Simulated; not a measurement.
# Rh3I: a trial structure relaxed, part 2 of 2

Aim: relax Rh3I from this start, Cu3Au (L1_2) type (Pm-3m, No. 221), and see where it ends.

DFT PBE, scalar-relativistic, plane waves, PAW. The steps go on from the part before.

## (4) Full relaxation (candidate A)

The input, input.yaml:

```yaml
crystal:
  lattice:
    - [4.02315928, 0.0, 0.0]
    - [0.0, 4.02315928, 0.0]
    - [0.0, 0.0, 4.02315928]
  atoms:
    - { symbol: Rh, position: [0.0, 0.5, 0.5], spin: 0.24 }
    - { symbol: Rh, position: [0.5, 0.0, 0.5], spin: 0.24 }
    - { symbol: Rh, position: [0.5, 0.5, 0.0], spin: 0.24 }
    - { symbol: I, position: [0.0, 0.0, 0.0] }
basis:
  ecutwfc: 420
kpoints:
  mp_grid: { grid: [12, 12, 12] }
hamiltonian:
  xc: pbe
scf:
  occupations: { method: gaussian, width: 0.1 }
output:
  forces: true
  stress: true
  eigenvalues: true
  populations: true
magnetization:
  spin_polarized: true
relax:
  adjacent_minimum: "off"
  f_tol: 0.01
  max_steps: 80
  cell: { stress_tol: 0.05 }
```

The run is started by

```sh
dft run input.yaml --threads 1 --pin off --max-ram 2560MiB --backend cpu --events-out ev --progress --plain --runs-dir out
```

Output (excerpt; [...] marks lines left out):

```text
Warning: RAYON_NUM_THREADS=1 ignored (pool sized by the plan → 1); use --threads N
[...]
Pseudopotentials: kind: paw
Pseudopotential: Rh, paw, valence charge 17, recommended cutoff 420 eV (normal), Rh.paw
Pseudopotential: I, paw, valence charge 17, recommended cutoff 420 eV (normal), I.paw
Functional definition: PBE
[...]
Crystal: 4 atoms, lattice volume = 65.118 Å³
Basis set: ecut = 420 eV, 1309 PW (Γ), exchange–correlation on 54×54×54 points (8 copies of the dense FFT grid, shifted against one another)
Bands: 42, of which v1, the nominal top of the filled ones, is band 34 counted from 1 (33 counted from 0)
Symmetry: 48 space group operations
Space group: Pm-3m (ITA 221), of the structure as read, at distance tolerance 4.0e-5 Å
Magnetic group: BNS 221.92 (UNI 1594), of the structure as read, at distance tolerance 4.0e-5 Å
k-points: 84 of 1728
[...]
Starting moments: Σ|m| = 0.72 μB on 3 of 4 sites
[...]
WARN: the starting moments were not kept: the SCF closed with an absolute magnetisation of 1.7e-5 μB, where they sum to 0.72 μB in size (3 sites). That is at most 0.1 of that sum. Measured as dr2_m measures the in/out step, that magnetisation stands 5.4e-11 eV from none, at or under the [...]
        0.000000      -0.000422      -0.000000
       -0.000000      -0.000000      -0.000422
  P = ⅓ Tr σ = -0.0004 GPa (-0.004 kbar)
--- Band table (eV; the first three rows and the last of 168) ---
[...]
--- Relaxed structure (3 steps of the walk, 2 accepted, 1 SCFs on fresh bases) ---
  F+E_penalty+E_count = -26719.27066193 eV   max|allowed force component| = 1.643e-29 eV/Å   (the final SCF, on the basis selected at the relaxed cell)
  cell:  # Å, volume = 65.0414 Å³
    - [4.021579286360031, -1.2839532962581572e-34, -6.419766481290786e-35]
    - [-1.2839532962581572e-34, 4.021579286360031, -1.0030885127016853e-36]
    - [-3.209883240645393e-35, -1.0030885127016853e-36, 4.021579286360031]
  atoms:
    - { symbol: Rh, position: [-8.979954872967759e-47, 0.5, 0.5] }
    - { symbol: Rh, position: [0.5, -2.1092289757486943e-47, 0.5] }
    - { symbol: Rh, position: [0.5, 0.5, -2.7208744748738552e-48] }
    - { symbol: I, position: [-1.1882381459200143e-46, 6.802890148397029e-49, 1.1791676257221517e-47] }
--- Löwdin populations: 4 sites ---
  site symbol       q [e]    m [muB]
     0     Rh     17.0706    -0.0000
     1     Rh     17.0706    -0.0000
     2     Rh     17.0706    -0.0000
     3      I     16.2513    -0.0000
  spilling = 0.007897 (of n_electrons = 68.000000)
```

Wall time 2.6 min (1 thread of Arm Neoverse V1, shared host); peak memory 0.58 GiB.

Relaxation path:

| step | energy from step 1 (eV/cell) | largest force component (eV/Å) | pressure (GPa) | volume (Å³) |
| --- | --- | --- | --- | --- |
| 1 | 0.0000 | 0.0000 | -0.19 | 65.12 |
| 2 | 0.0000 | 0.0000 | 0.28 | 64.93 |
| 3 | -0.0001 | 0.0000 | 0.00 | 65.04 |
| 4 | 0.0000 | 0.0000 | 0.00 | 65.04 |

Step 1 is the start. Step 4 repeats the geometry before it on a plane-wave basis chosen anew for that cell, so its energy need not be comparable with the rows above. Step 2 was tried and not accepted.

|  | before | after | change |
| --- | --- | --- | --- |
| a (Å) | 4.023 | 4.022 | 0.0 % |
| b (Å) | 4.023 | 4.022 | 0.0 % |
| c (Å) | 4.023 | 4.022 | 0.0 % |
| volume (Å³/atom) | 16.28 | 16.26 | -0.1 % |
| shortest distance (Å) | 2.845 | 2.844 | 0.0 % |
| space group (0.01 Å) | Pm-3m | Pm-3m | same |

The run keeps the 48 symmetry operations of the start, so it could not have lowered the symmetry.

By site:

```tsv
atom	Löwdin electrons
Rh1	17.07
Rh2	17.07
Rh3	17.07
I4	16.25
```

The Löwdin counts miss 0.54 of the 68 electrons, which the atomic orbitals do not span, so they are no charges.

## (5) Changing settings: occupations.width 0.15

The input, input.yaml:

```yaml
crystal:
  lattice:
    - [4.0215792864, 0.0, 0.0]
    - [0.0, 4.0215792864, 0.0]
    - [0.0, 0.0, 4.0215792864]
  atoms:
    - { symbol: Rh, position: [0.0, 0.5, 0.5], spin: 0.24 }
    - { symbol: Rh, position: [0.5, 0.0, 0.5], spin: 0.24 }
    - { symbol: Rh, position: [0.5, 0.5, 0.0], spin: 0.24 }
    - { symbol: I, position: [0.0, 0.0, 0.0] }
basis:
  ecutwfc: 420
kpoints:
  mp_grid: { grid: [12, 12, 12] }
hamiltonian:
  xc: pbe
scf:
  occupations: { method: gaussian, width: 0.15 }
output:
  forces: true
  eigenvalues: true
  stress: true
magnetization:
  spin_polarized: true
```

The run is started by

```sh
dft run input.yaml --threads 1 --pin off --max-ram 2560MiB --backend cpu --events-out ev --progress --plain --runs-dir out
```

Output (excerpt; [...] marks lines left out):

```text
Warning: RAYON_NUM_THREADS=1 ignored (pool sized by the plan → 1); use --threads N
[...]
[... 4 set-up lines as earlier in the session ...]
[...]
Crystal: 4 atoms, lattice volume = 65.041 Å³
Basis set: ecut = 420 eV, 1309 PW (Γ), exchange–correlation on 54×54×54 points (8 copies of the dense FFT grid, shifted against one another)
Bands: 42, of which v1, the nominal top of the filled ones, is band 34 counted from 1 (33 counted from 0)
[... 2 set-up lines as earlier in the session ...]
Magnetic group: BNS 221.92 (UNI 1594), of the structure as read, at distance tolerance 4.0e-5 Å
k-points: 84 of 1728
[...]
Starting moments: Σ|m| = 0.72 μB on 3 of 4 sites
[...]
WARN: the starting moments were not kept: the SCF closed with an absolute magnetisation of 1.3e-5 μB, where they sum to 0.72 μB in size (3 sites). That is at most 0.1 of that sum. Measured as dr2_m measures the in/out step, that magnetisation stands 3.2e-11 eV from none, at or under the [...]
SCF converged after 12 iterations
Magnetization: 0.0000 μB (34.0000 up, 34.0000 down)
Absolute magnetization: 0.0000 μB (∫|ρ↑−ρ↓|, with the PAW one-centre terms)
Spin contamination: 0.0000 ħ² per cell (⟨S²⟩ above its minimum at these occupations)
Per-site moments (μB) at R_I (Å): [(3.932654765860564e-6, 1.1730204686032788), (3.9326547662579995e-6, 1.1730204686032788), (3.9326547657319455e-6, 1.1730204686032788), (9.189769261336984e-7, 1.1730204686032788)]
Free energy (F): -26719.295359 eV
[...]
E sigma→0 (E₀):  -26719.251658 eV
Entropy (-TS):   -0.087402 eV (-21.851 meV/atom)
Fermi energy:    20.035584 eV
[...]
--- Forces (eV/Å), atoms counted from 1 ---
  atom   1  Rh     0.00000000    -0.00000000    -0.00000000
  atom   2  Rh     0.00000000    -0.00000000     0.00000000
  atom   3  Rh     0.00000000     0.00000000    -0.00000000
  atom   4  I     -0.00000000    -0.00000000    -0.00000000
[...]
--- Stress (GPa, compression-positive) ---
        0.070699       0.000000       0.000000
       -0.000000       0.070699       0.000000
        0.000000       0.000000       0.070699
  P = ⅓ Tr σ = 0.0707 GPa (0.707 kbar)
--- Band table (eV; the first three rows and the last of 168) ---
[...]
```

Wall time 96 s (1 thread of Arm Neoverse V1, shared host); peak memory 0.57 GiB.

```tsv
run	ending	energy change	pressure (GPa)	gap (eV)	force (eV/Å)	cycles	time
step 4	converged	0	0.0	0.00	0.00	-	2.6 min
variant	converged	-0.3 meV/atom (σ→0)	0.1	0.00	0.00	12	96 s
```

Changing the smearing leaves the energy as it was (-0.3 meV/atom).

## (6) Results

What follows sums up all 2 parts.

Formation energies count from the elements, computed with the same settings in runs not shown here.

Rows marked E are candidates relaxed earlier by the same steps.

| candidate | start | space group at the end | atoms | volume (Å³/atom) | energy above the lowest (meV/atom) | gap on the mesh (eV) | formation energy (eV/atom) |
| --- | --- | --- | --- | --- | --- | --- | --- |
| A | Cu3Au (L1_2) type (Pm-3m, No. 221) | Pm-3m | 4 | 16.26 | 0.0 | 0.00 | +0.581 |
| E1 | ReO3 type (Pm-3m, No. 221) | Pm-3m | 4 | 29.51 | 1134.9 | 0.00 | +1.716 |

**Reading.** The lowest is A, in Pm-3m; E1 follows 1135 meV/atom higher. The ranking holds among these candidates alone. The lowest formation energy here, +0.58 eV/atom, is positive, so the elements lie lower than the structures tried; another structure of the compound can lie lower. The runs treat I without spin-orbit coupling.
